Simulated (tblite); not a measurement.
# IPEA1-xTB run of C3H9Si (SMILES CC(C)[SiH2])

Aim: the vertical ionisation energy of C3H9Si at IPEA1-xTB, from 2 runs. Input form: a Python script.

Program for the calculation: tblite 0.8.0.

16 further runs of the same task are left out: 16 set aside as unsound or not needed.

## Step 1: Starting point

The species is C3H9Si (13 atoms), meant as a doublet with charge 0. As SMILES, `CC(C)[SiH2]`. Geometry: relaxed at GFN2-xTB. This is one conformer, not always the lowest.

Bond lengths: C1–C2 1.527 Å, C2–C3 1.529 Å, C2–Si4 1.906 Å, C1–H5 1.088 Å, C1–H6 1.089 Å, C1–H7 1.090 Å, C2–H8 1.096 Å, C3–H9 1.090 Å, C3–H10 1.089 Å, C3–H11 1.088 Å, Si4–H12 1.459 Å, Si4–H13 1.459 Å. Some angles: C1–C2–C3 110.0°, C1–C2–Si4 111.8°, C3–C2–Si4 110.2°, C1–C2–H8 108.0°, C3–C2–H8 107.7°, Si4–C2–H8 109.2°, C2–C1–H5 111.0°, C2–C1–H6 110.6°, C2–C1–H7 110.7°, C2–C3–H9 110.7°.

## Step 2: Energy and forces at IPEA1-xTB

Input file run.py:

```python
import json
import numpy as np
from tblite.interface import Calculator

symbols = ["C", "C", "C", "Si", "H", "H", "H", "H", "H", "H", "H", "H", "H"]
numbers = np.array([6, 6, 6, 14, 1, 1, 1, 1, 1, 1, 1, 1, 1])
positions = np.array([  # bohr
    [-1.616774, 1.845733, -1.416595],
    [-0.354494, -0.611326, -0.584133],
    [2.504719, -0.240354, -0.404912],
    [-1.656421, -1.781142, 2.564774],
    [-3.645565, 1.594645, -1.639243],
    [-1.300358, 3.329112, -0.025984],
    [-0.844840, 2.488108, -3.215671],
    [-0.713277, -2.039449, -2.041358],
    [3.270908, 0.391381, -2.210167],
    [2.965094, 1.178792, 1.012893],
    [3.445235, -1.994908, 0.111248],
    [-0.653675, -4.249824, 3.273780],
    [-1.400533, 0.089233, 4.575367],
])

tb = Calculator("IPEA1-xTB", numbers, positions, charge=0, uhf=1)
tb.set("accuracy", 0.1)
tb.add("spin-polarization", 1.0)
res = tb.singlepoint()

print(f"total energy: {res.get('energy'):.8f} Eh")
eps = np.atleast_2d(res.get("orbital-energies")) * 27.211386
occ = np.atleast_2d(res.get("orbital-occupations"))
filled = occ.sum(axis=0) if eps.shape[0] == 1 else occ[0]
homo = np.nonzero(filled > 0.5)[0].max()
print(f"HOMO {eps[0, homo]:.4f} eV")
if homo + 1 < eps.shape[1]:
    print(f"LUMO {eps[0, homo + 1]:.4f} eV, gap {eps[0, homo + 1] - eps[0, homo]:.4f} eV")
mu = res.get("dipole") * 2.541746
print(f"|mu|: {np.linalg.norm(mu):.4f} D, components " + " ".join(f"{c:.4f}" for c in mu))
q = res.get("charges")
g = res.get("gradient")
print("atom     charge      dE/dx        dE/dy        dE/dz   (Eh/bohr)")
for i, s in enumerate(symbols):
    print(f"{s:<2}{i + 1:<3} {q[i]:9.4f} {g[i, 0]:12.7f} {g[i, 1]:12.7f} {g[i, 2]:12.7f}")
print(f"gradient norm {np.linalg.norm(g):.6f} Eh/bohr")
out = {k: np.asarray(res.get(k)).tolist() for k in ("energy", "gradient", "charges", "dipole", "orbital-energies", "orbital-occupations")}
out.update(symbols=symbols, positions=(positions * 0.529177210903).tolist())
json.dump(out, open("results.json", "w"))
```

Run with:

```bash
$ python run.py
```

Standard output:

```text
------------------------------------------------------------
  cycle        total energy    energy error   density error
------------------------------------------------------------
      1     -14.11226995271  -1.4350865E+01   3.3471819E-01
      2     -14.12832333241  -1.6053380E-02   1.9098826E-01
      3     -14.11147698036   1.6846352E-02   5.0862445E-02
      4     -14.13060466134  -1.9127681E-02   1.0981627E-02
      5     -14.13212248658  -1.5178252E-03   4.0176680E-03
      6     -14.13216825610  -4.5769522E-05   2.1015833E-03
      7     -14.13216990039  -1.6442838E-06   4.1823239E-04
      8     -14.13217003491  -1.3452755E-07   2.2094684E-04
      9     -14.13217020424  -1.6932913E-07   9.4651349E-05
     10     -14.13217023548  -3.1236363E-08   1.4223138E-05
     11     -14.13217023583  -3.5049119E-10   7.6326033E-06
     12     -14.13217023588  -4.8563820E-11   1.2473223E-06
------------------------------------------------------------

 total:                                   0.010 sec
total energy: -14.13217024 Eh
HOMO -9.0216 eV
LUMO -6.2213 eV, gap 2.8003 eV
|mu|: 1.4166 D, components 1.0360 0.4984 -0.8277
atom     charge      dE/dx        dE/dy        dE/dz   (Eh/bohr)
C 1     -0.0571    0.0019924   -0.0061856    0.0031860
C 2     -0.0554    0.0043179    0.0085632   -0.0096085
C 3     -0.0537   -0.0090214   -0.0024985    0.0020890
Si4      0.0797    0.0113484    0.0053921   -0.0126912
H 5      0.0202    0.0039782   -0.0003586    0.0009025
H 6      0.0259    0.0003700   -0.0032402   -0.0017762
H 7      0.0226   -0.0007770   -0.0005629    0.0019810
H 8      0.0385   -0.0004185    0.0019683    0.0061883
H 9      0.0251   -0.0013177   -0.0005712    0.0021177
H 10     0.0316   -0.0021287   -0.0019726   -0.0020784
H 11     0.0317   -0.0029989    0.0032362   -0.0009352
H 12    -0.0534   -0.0005718   -0.0142330    0.0011336
H 13    -0.0557   -0.0047728    0.0104628    0.0094915
gradient norm 0.034518 Eh/bohr
```

Run time: 0.14 s. Hardware: 1 thread of Arm Neoverse V1, shared host.

## Step 3: The singlet cation, same level

Input file start.xyz:

```xyz
13
start geometry
C     -0.855560     0.976720    -0.749630
C     -0.187590    -0.323500    -0.309110
C      1.325440    -0.127190    -0.214270
Si    -0.876540    -0.942540     1.357220
H     -1.929150     0.843850    -0.867450
H     -0.688120     1.761690    -0.013750
H     -0.447070     1.316650    -1.701660
H     -0.377450    -1.079230    -1.080240
H      1.730890     0.207110    -1.169570
H      1.569060     0.623790     0.536000
H      1.823140    -1.055660     0.058870
H     -0.345910    -2.248910     1.732410
H     -0.741130     0.047220     2.421180
```

Input file run.py:

```python
"""IPEA1-xTB energy and gradient"""
import json
import numpy as np
from tblite.interface import Calculator
from tblite.interface import symbols_to_numbers

symbols = list(map(str, np.loadtxt("start.xyz", skiprows=2, usecols=0, dtype=str, ndmin=1)))
numbers = np.array(symbols_to_numbers(symbols))
positions = np.loadtxt("start.xyz", skiprows=2, usecols=(1, 2, 3), ndmin=2) / 0.5291772

calculator = Calculator("IPEA1-xTB", numbers, positions, charge=1, uhf=0)
calculator.set("verbosity", 0)
calculator.set("accuracy", 0.1)
calculator.add("spin-polarization", 1.0)
res = calculator.singlepoint()

print(f"total energy: {res.get('energy') * 627.5095:.8f} kcal/mol")
eps = np.atleast_2d(res.get("orbital-energies")) * 27.211386
occ = np.atleast_2d(res.get("orbital-occupations"))
filled = occ.sum(axis=0) if eps.shape[0] == 1 else occ[0]
homo = np.nonzero(filled > 0.5)[0].max()
print(f"HOMO {eps[0, homo]:.4f} eV")
if homo + 1 < eps.shape[1]:
    print(f"LUMO {eps[0, homo + 1]:.4f} eV, gap {eps[0, homo + 1] - eps[0, homo]:.4f} eV")
mu = res.get("dipole") * 2.541746
print(f"Dipole moment: {np.linalg.norm(mu):.4f} D, components " + " ".join(f"{c:.4f}" for c in mu))
q = res.get("charges")
g = res.get("gradient")
print("atom     charge      dE/dx        dE/dy        dE/dz   (Eh/bohr)")
for i, s in enumerate(symbols):
    print(f"{s:<2}{i + 1:<3} {q[i]:9.4f} {g[i, 0]:12.7f} {g[i, 1]:12.7f} {g[i, 2]:12.7f}")
print(f"gradient norm {np.linalg.norm(g):.6f} Eh/bohr")
out = {k: np.asarray(res.get(k)).tolist() for k in ("energy", "gradient", "charges", "dipole", "orbital-energies", "orbital-occupations")}
out.update(symbols=symbols, positions=(positions * 0.529177210903).tolist())
json.dump(out, open("results.json", "w"))
```

Run with:

```bash
$ python run.py
```

Standard output:

```text
total energy: -8609.01702057 kcal/mol
HOMO -16.0428 eV
LUMO -13.5791 eV, gap 2.4637 eV
Dipole moment: 6.9655 D, components -4.3810 -3.4662 4.1606
atom     charge      dE/dx        dE/dy        dE/dz   (Eh/bohr)
C 1     -0.0529    0.0074493   -0.0113192    0.0026849
C 2     -0.0286    0.0191463    0.0097568   -0.0013411
C 3     -0.0470   -0.0134918    0.0011753   -0.0085095
Si4      0.5497   -0.0391458   -0.0055043   -0.0056918
H 5      0.0607    0.0043520   -0.0008555    0.0014248
H 6      0.0563    0.0003337   -0.0032797   -0.0016701
H 7      0.0618   -0.0015097    0.0015724    0.0004078
H 8      0.0950    0.0003050    0.0039292    0.0069734
H 9      0.0691    0.0037645    0.0004122    0.0018665
H 10     0.0607   -0.0019566   -0.0019122   -0.0019244
H 11     0.0643   -0.0035585    0.0035213   -0.0009608
H 12     0.0579    0.0132799   -0.0066439    0.0001486
H 13     0.0531    0.0110316    0.0091475    0.0065919
gradient norm 0.055983 Eh/bohr
```

Run time: 0.16 s. Hardware: 1 thread of Arm Neoverse V1, shared host.

## Step 4: Outcome

Level: IPEA1-xTB.

| quantity | value |
| --- | --- |
| doublet C3H9Si: total energy | -14.13217 Eh |
| doublet C3H9Si: dipole moment | 1.42 D |
| doublet C3H9Si: HOMO energy (as the program lists it) | -9.02 eV |
| doublet C3H9Si: LUMO energy (as the program lists it) | -6.22 eV |
| doublet C3H9Si: largest force on an atom | 0.918 eV/Å |
| singlet cation: total energy | -13.71934 Eh |
| singlet cation: HOMO energy | -16.04 eV |
| singlet cation: LUMO energy | -13.58 eV |
| singlet cation: HOMO–LUMO gap | 2.46 eV |
| singlet cation: largest force on an atom | 2.054 eV/Å |
| vertical ionisation energy (to the singlet cation) | 11.234 eV |

What this shows: The vertical ionisation energy comes to 11.23 eV (1084 kJ/mol). The largest force (doublet C3H9Si) is 0.92 eV/Å: the shape isn't a stationary point for this species at this level. Only the singlet of the ionised species was computed; a triplet could lie lower. xTB total energies overstate such differences by several eV unless an empirical shift is taken off; none is applied here. Mulliken charges (singlet cation) run from -0.05 on C1 to +0.55 on Si4.
